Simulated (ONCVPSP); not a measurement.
# Probing ONCVPSP with odd inputs (Sm, ONCV)

A potential is built and tested first. Its input is then changed in one place at a time, on purpose and often against sense, to learn how the program reacts.

The numbers are computed with ONCVPSP 4.0.1 (PBEsol, scalar-relativistic, spin-unpolarised reference atom).

11 further runs of the same task are left out: 11 that didn't finish.

## (1) Settings

Typed settings, in words:

| Quantity | Value |
| --- | --- |
| element | samarium (Sm, Z = 62) |
| type | optimised norm-conserving Vanderbilt (ONCV) |
| frozen core | [Kr] 4d10 4f5 |
| valence charge | 11 |
| reference configuration | 5s2 5p6 5d1 6s1.5 (charge +0.5) |
| partial waves | 5s+6s: rc 2.60 bohr, ncon 4, nbas 9, qcut 4.9 1/bohr, 2 projectors; 5p: rc 1.75 bohr, ncon 5, nbas 8, qcut 4.7 1/bohr, 2 projectors, debl 3.8 Ha; 5d: rc 2.15 bohr, ncon 4, nbas 8, qcut 4.5 1/bohr, 2 projectors, debl 2.1 Ha |
| local potential | polynomial inside 1.35 bohr (lpopt 5, dvloc0 0 Ha) |
| core correction | Teter function, fcfact 2, rcfact 1.6 |

An earlier all-electron run gives the scale for the radii.

All-electron outer shells of the reference configuration (PBEsol, scalar-relativistic, ld1.x):

| shell | level (eV) | outermost node (bohr) | outermost maximum (bohr) |
| --- | --- | --- | --- |
| 5s | -49.71 | 0.68 | 1.25 |
| 5p | -28.97 | 0.73 | 1.42 |
| 4f | -10.96 | – | 0.61 |
| 6s | -6.46 | 1.66 | 3.40 |
| 5d | -5.53 | 0.83 | 2.01 |
| 6p | -3.40 | 1.98 | 4.36 |

## (2) The unchanged input

Input file Sm.dat:

```
# ATOM AND REFERENCE CONFIGURATION
# atsym  z   nc   nv     iexc    psfile
  Sm 62.00   10    4  -116133      upf
#
#   n    l    f
    1    0    2.00
    2    0    2.00
    2    1    6.00
    3    0    2.00
    3    1    6.00
    3    2   10.00
    4    0    2.00
    4    1    6.00
    4    2   10.00
    4    3    5.00
    5    0    2.00
    5    1    6.00
    5    2    1.00
    6    0    1.50
#
# PSEUDOPOTENTIAL AND OPTIMIZATION
# lmax
    2
#
#   l,   rc,      ep,       ncon, nbas, qcut
    0    2.60    0.00    4    9    4.90
    1    1.75    0.00    5    8    4.70
    2    2.15    0.00    4    8    4.50
#
# LOCAL POTENTIAL
# lloc, lpopt,  rc(5),   dvloc0
    4    5    1.35    0.00
#
# VANDERBILT-KLEINMAN-BYLANDER PROJECTORs
# l, nproj, debl
    0    2    3.80
    1    2    3.80
    2    2    2.10
#
# MODEL CORE CHARGE
# icmod, fcfact, rcfact
    3    2.00    1.60
#
# LOG DERIVATIVE ANALYSIS
# epsh1, epsh2, depsh
   -3.00    5.00    0.02
#
# OUTPUT GRID
# rlmax, drl
    6.00    0.01
#
# TEST CONFIGURATIONS
# ncnf
    4
# nvcnf
#   n    l    f
    4
    5    0    2.00
    5    1    6.00
    5    2    1.00
    6    0    2.00
#
    4
    5    0    2.00
    5    1    6.00
    5    2    1.00
    6    0    1.00
#
    4
    5    0    2.00
    5    1    6.00
    5    2    1.00
    6    0    0.00
#
    4
    5    0    2.00
    5    1    6.00
    5    2    1.50
    6    0    1.50
#
```

Launch:

```bash
$ oncvpsp.x < Sm.dat > Sm.out
```

What the program wrote to Sm.out (without the consistency checks and plot data):

```text
ONCVPSP  (Optimized Norm-Conservinng Vanderbilt PSeudopotential)
scalar-relativistic version 4.0.1

#   n    l    f        energy (Ha)
    1    0    2.00    -1.7150661E+03
    2    0    2.00    -2.8056887E+02
    2    1    6.00    -2.5033680E+02
    3    0    2.00    -6.1771187E+01
    3    1    6.00    -5.2322328E+01
    3    2   10.00    -3.9524369E+01
    4    0    2.00    -1.2558198E+01
    4    1    6.00    -9.4473446E+00
    4    2   10.00    -5.0825965E+00
    4    3    5.00    -4.0295896E-01
    5    0    2.00    -1.8268432E+00
    5    1    6.00    -1.0647102E+00
    5    2    1.00    -2.0337294E-01
    6    0    1.50    -2.3754699E-01

Reference configufation results
  iterations    28
  all-electron total energy (Ha)   -1.04233298D+04

Begin loop to  construct optimized pseudo wave functions
and semi-local pseudopoentials for all angular momenta

Calculating optimized projector #   1

 for l=   0

    Fraction of norm inside rc  0.985195
    Optimizing pswf for qcut=   4.89 a_B^-1,  ecut=  11.97 Ha
    Residual kinetic energy error=  4.84D-07 Ha

    Energy error per electron        Cutoff
         Ha          eV             Ha
         0.01000     0.27211        2.65
         0.00100     0.02721        6.48
         0.00010     0.00272        8.69
         0.00001     0.00027       10.29

Calculating optimized projector #   2

 for l=   0

    Fraction of norm inside rc  0.139418
    Optimizing pswf for qcut=   4.89 a_B^-1,  ecut=  11.97 Ha
    Residual kinetic energy error=  2.24D-06 Ha

    Energy error per electron        Cutoff
         Ha          eV             Ha
         0.01000     0.27211        2.37
         0.00100     0.02721        6.69
         0.00010     0.00272        9.16
         0.00001     0.00027       11.03

   Wellstate for l =  1  n =  7
     eigenvalue =   2.7353
     asymptotic potential =   3.2353
     half-point radius =  3.0460

Calculating optimized projector #   1

 for l=   1

    Fraction of norm inside rc  0.645403
    Optimizing pswf for qcut=   4.69 a_B^-1,  ecut=  11.00 Ha
    Residual kinetic energy error=  1.11D-02 Ha

    Energy error per electron        Cutoff
         Ha          eV             Ha
         0.01000     0.27211       11.39
         0.00100     0.02721       49.08
         0.00010     0.00272       61.40
         0.00001     0.00027       68.79

Calculating optimized projector #   2

 for l=   1

    Fraction of norm inside rc  0.090988
    Optimizing pswf for qcut=   4.69 a_B^-1,  ecut=  11.00 Ha
    Residual kinetic energy error=  2.10D-02 Ha

    Energy error per electron        Cutoff
         Ha          eV             Ha
         0.01000     0.27211       12.85
         0.00100     0.02721       30.87
         0.00010     0.00272       58.03
         0.00001     0.00027       67.09

   Wellstate for l =  2  n =  7
     eigenvalue =   1.8966
     asymptotic potential =   2.3966
     half-point radius =  4.1825

Calculating optimized projector #   1

 for l=   2

    Fraction of norm inside rc  0.374258
    Optimizing pswf for qcut=   4.51 a_B^-1,  ecut=  10.15 Ha
    Residual kinetic energy error=  2.96D-05 Ha

    Energy error per electron        Cutoff
         Ha          eV             Ha
         0.01000     0.27211        5.53
         0.00100     0.02721        7.61
         0.00010     0.00272        9.28
         0.00001     0.00027       12.28

Calculating optimized projector #   2

 for l=   2

    Fraction of norm inside rc  0.123346
    Optimizing pswf for qcut=   4.51 a_B^-1,  ecut=  10.15 Ha
    Residual kinetic energy error=  4.12D-04 Ha

    Energy error per electron        Cutoff
         Ha          eV             Ha
         0.01000     0.27211        7.11
         0.00100     0.02721        9.30
         0.00010     0.00272       11.85
         0.00001     0.00027       18.60

Construct Vanderbilt / Kleinmman-Bylander projectors

B matrix Hermiticity error, ll=   0
   1   2    1.3219E-04

  Orthonormal projector coefficients  8.1367E+00  1.0449E+00

B matrix Hermiticity error, ll=   1
   1   2   -4.3882E-04

  Orthonormal projector coefficients  9.4484E+00  2.0152E+00

B matrix Hermiticity error, ll=   2
   1   2   -1.3517E-04

  Orthonormal projector coefficients  4.4821E+00  5.0668E-01

Model core correction analysis
  based on d2Exc/dn_idn_j

d2excae - all-electron derivatives

   -2.543359D-02   -2.232131D-02   -9.215720D-03   -1.810408D-03
   -2.232133D-02   -2.246847D-02   -1.296628D-02   -3.150653D-03
   -9.215568D-03   -1.296591D-02   -1.944243D-02   -1.701507D-02
   -1.810089D-03   -3.149695D-03   -1.700581D-02   -3.008187D-02

d2excps - pseudofunction derivatives with no core correction

   -4.380083D-02   -2.847443D-02   -1.055734D-02   -3.651489D-03
   -2.847522D-02   -2.830892D-02   -1.492200D-02   -3.672094D-03
   -1.055729D-02   -1.492161D-02   -2.059748D-02   -1.750775D-02
   -3.652197D-03   -3.671102D-03   -1.749807D-02   -3.066674D-02

rms 2nd derivative error    5.407955E-03

rmatch, rhocmatch    1.1576    4.2872

Teter function model core charge with specified parameters

d2excps - pseudofunction derivatives with core correction

   -2.881356D-02   -2.147827D-02   -8.851491D-03   -2.460933D-03
   -2.147824D-02   -2.316019D-02   -1.338547D-02   -3.290667D-03
   -8.851221D-03   -1.338503D-02   -1.997469D-02   -1.741116D-02
   -2.460649D-03   -3.289723D-03   -1.740137D-02   -3.051386D-02

rms 2nd derivative error    9.877340E-04

Pseudoatom total energy  -35.897499

Diagnostic tests using Vanderbilt-Kleinman-Bylander pseudopotentials
  1 or more projectors used as specified by nproj input data

   l    rcore       rmatch      e in        delta e   norm test  slope test

   0   2.6115324   2.6908242  -1.8268432   0.0000005   1.0001154   1.0001030
   0   2.6115324   2.6908242  -0.2375470   0.0000005   1.0000237   1.0000208

   1   1.7596597   1.8130868  -1.0647102  -0.0000069   1.0000810   1.0000982
   1   1.7596597   1.8130868   2.7352898   0.0000714   1.0004097   1.0004097

   2   2.1565525   2.2220301  -0.2033729   0.0000016   1.0000335   1.0000403
   2   2.1565525   2.2220301   1.8966270   0.0000168   1.0002533   1.0002533

 Testing for bound ghosts
   n   l    E NL Schr. Eq   E Basis Diag.   E Cutoff

   1   0       -1.826843       -1.826842     51.62
   2   0       -0.237547       -0.231087     51.62

   2   1       -1.064717       -1.064493     97.66

   3   2       -0.203371       -0.196787     73.85

 Testing for highly-localized positive-energy ghosts
       l    <radius>/rc     E Basis Diag.   E Cutoff

       0        0.214919        0.311287     51.62  WARNING - GHOST(+)

       1        0.829056        8.462776     97.66  WARNING - GHOST(+)

Test configuration 0

   n   l     f        eae           eps        diff
   1   0  2.0000-1715.06608785
   2   0  2.0000 -280.56887004
   2   1  6.0000 -250.33680114
   3   0  2.0000  -61.77118734
   3   1  6.0000  -52.32232805
   3   2 10.0000  -39.52436907
   4   0  2.0000  -12.55819842
   4   1  6.0000   -9.44734464
   4   2 10.0000   -5.08259654
   4   3  5.0000   -0.40295896
   5   0  2.0000   -1.82684317   -1.82684265    5.29D-07
   5   1  6.0000   -1.06471017   -1.06471703   -6.86D-06
   5   2  1.0000   -0.20337294   -0.20337138    1.56D-06
   6   0  1.5000   -0.23754699   -0.23754653    4.51D-07

    Total energies and differences
      AE_ref= -1.04233298D+04  AE_tst= -1.04233298D+04  dif=  0.00D+00
      PS_ref= -3.58974994D+01  PS_tst= -3.58974994D+01  dif=  5.68D-14
      PSP excitation error= -5.68D-14

Test configuration 1

   n   l     f        eae           eps        diff
   1   0  2.0000-1714.95641910
   2   0  2.0000 -280.45967761
   2   1  6.0000 -250.22758041
   3   0  2.0000  -61.66209163
   3   1  6.0000  -52.21322947
   3   2 10.0000  -39.41528093
   4   0  2.0000  -12.44907391
   4   1  6.0000   -9.33821727
   4   2 10.0000   -4.97348476
   4   3  5.0000   -0.29391816
   5   0  2.0000   -1.71768118   -1.71687739    8.04D-04
   5   1  6.0000   -0.95562711   -0.95531172    3.15D-04
   5   2  1.0000   -0.10147485   -0.10144655    2.83D-05
   6   0  2.0000   -0.14769066   -0.14767177    1.89D-05

    Total energies and differences
      AE_ref= -1.04233298D+04  AE_tst= -1.04234258D+04  dif= -9.60D-02
      PS_ref= -3.58974994D+01  PS_tst= -3.59935554D+01  dif= -9.61D-02
      PSP excitation error=  1.80D-05

Test configuration 2

   n   l     f        eae           eps        diff
   1   0  2.0000-1715.18662136
   2   0  2.0000 -280.68879484
   2   1  6.0000 -250.45676514
   3   0  2.0000  -61.89090182
   3   1  6.0000  -52.44204736
   3   2 10.0000  -39.64408751
   4   0  2.0000  -12.67794048
   4   1  6.0000   -9.56709518
   4   2 10.0000   -5.20233532
   4   3  5.0000   -0.52254773
   5   0  2.0000   -1.94654323   -1.94777778   -1.23D-03
   5   1  6.0000   -1.18407095   -1.18462028   -5.49D-04
   5   2  1.0000   -0.31374339   -0.31381968   -7.63D-05
   6   0  1.0000   -0.33228348   -0.33228872   -5.23D-06

    Total energies and differences
      AE_ref= -1.04233298D+04  AE_tst= -1.04231875D+04  dif=  1.42D-01
      PS_ref= -3.58974994D+01  PS_tst= -3.57551990D+01  dif=  1.42D-01
      PSP excitation error= -3.85D-05

Test configuration 3

   n   l     f        eae           eps        diff
   1   0  2.0000-1715.45560307
   2   0  2.0000 -280.95613632
   2   1  6.0000 -250.72421777
   3   0  2.0000  -62.15745965
   3   1  6.0000  -52.70862096
   3   2 10.0000  -39.91069063
   4   0  2.0000  -12.94457406
   4   1  6.0000   -9.83376699
   4   2 10.0000   -5.46900301
   4   3  5.0000   -0.78863150
   5   0  2.0000   -2.21279818   -2.21814787   -5.35D-03
   5   1  6.0000   -1.44849798   -1.45095412   -2.46D-03
   5   2  1.0000   -0.55501069   -0.55540577   -3.95D-04

    Total energies and differences
      AE_ref= -1.04233298D+04  AE_tst= -1.04227569D+04  dif=  5.73D-01
      PS_ref= -3.58974994D+01  PS_tst= -3.53245486D+01  dif=  5.73D-01
      PSP excitation error= -3.45D-05

Test configuration 4

   n   l     f        eae           eps        diff
   1   0  2.0000-1714.92778357
   2   0  2.0000 -280.42966566
   2   1  6.0000 -250.19761264
   3   0  2.0000  -61.63276106
   3   1  6.0000  -52.18389238
   3   2 10.0000  -39.38577939
   4   0  2.0000  -12.41959736
   4   1  6.0000   -9.30863841
   4   2 10.0000   -4.94366989
   4   3  5.0000   -0.26422091
   5   0  2.0000   -1.68768312   -1.68680965    8.73D-04
   5   1  6.0000   -0.92775767   -0.92671862    1.04D-03
   5   2  1.5000   -0.08415955   -0.08383393    3.26D-04
   6   0  1.5000   -0.13792065   -0.13795049   -2.98D-05

    Total energies and differences
      AE_ref= -1.04233298D+04  AE_tst= -1.04234008D+04  dif= -7.10D-02
      PS_ref= -3.58974994D+01  PS_tst= -3.59684056D+01  dif= -7.09D-02
      PSP excitation error= -1.16D-04
```

Run time: 6.3 s. Hardware: 1 thread, shared host.

All-electron and pseudo partial waves u(r) = r·R(r), from the program's wave files:

```tsv
r (bohr)	5d AE	5d PS
0.130	0.1766	0.0011
0.260	0.0210	0.0085
0.390	-0.2118	0.0275
0.520	-0.2770	0.0614
0.650	-0.2007	0.1110
0.780	-0.0583	0.1745
0.910	0.0981	0.2480
1.040	0.2423	0.3264
1.170	0.3638	0.4039
1.300	0.4600	0.4752
1.430	0.5321	0.5358
1.560	0.5833	0.5831
1.690	0.6168	0.6161
1.820	0.6361	0.6357
1.950	0.6440	0.6439
2.080	0.6431	0.6430
2.210	0.6355	0.6355
2.340	0.6229	0.6229
2.470	0.6068	0.6068
2.600	0.5883	0.5882
2.730	0.5680	0.5680
2.860	0.5467	0.5467
2.990	0.5249	0.5249
3.120	0.5028	0.5028
3.250	0.4807	0.4807
3.380	0.4588	0.4588
```

Densities times 4π (e/bohr³); a dash where the program caps the true core:

```tsv
r (bohr)	pseudo valence	true core	model core
0.130	2.808	–	8.442
0.390	3.145	–	7.449
0.650	3.725	–	5.782
0.910	4.079	19.59	3.922
1.170	4.194	3.995	2.299
1.430	3.257	1.027	1.143
1.690	1.965	0.3397	0.4685
1.950	1.063	0.1335	0.1501
2.210	0.5639	0.05798	0.03386
2.470	0.3127	0.02674	0.004048
2.730	0.1886	0.01286	3.407e-05
2.990	0.1244	0.0064	0.0001573
3.250	0.08798	0.003276	0.0001273
```

## (3) The configuration tests of the same run

The tests as a table, with energies relative to 5s2 5p6 5d1 6s1.5.

```csv
valence configuration,charge,ΔE all-electron (eV),error AE − PS (meV)
5s2 5p6 5d1 6s2,0,-2.613,+0.5
5s2 5p6 5d1 6s1,+1,3.871,-1.0
5s2 5p6 5d1 6s0,+2,15.590,-0.9
5s2 5p6 5d1.5 6s1.5,0,-1.933,-3.2
```

(Continued in part 2 of 2.)
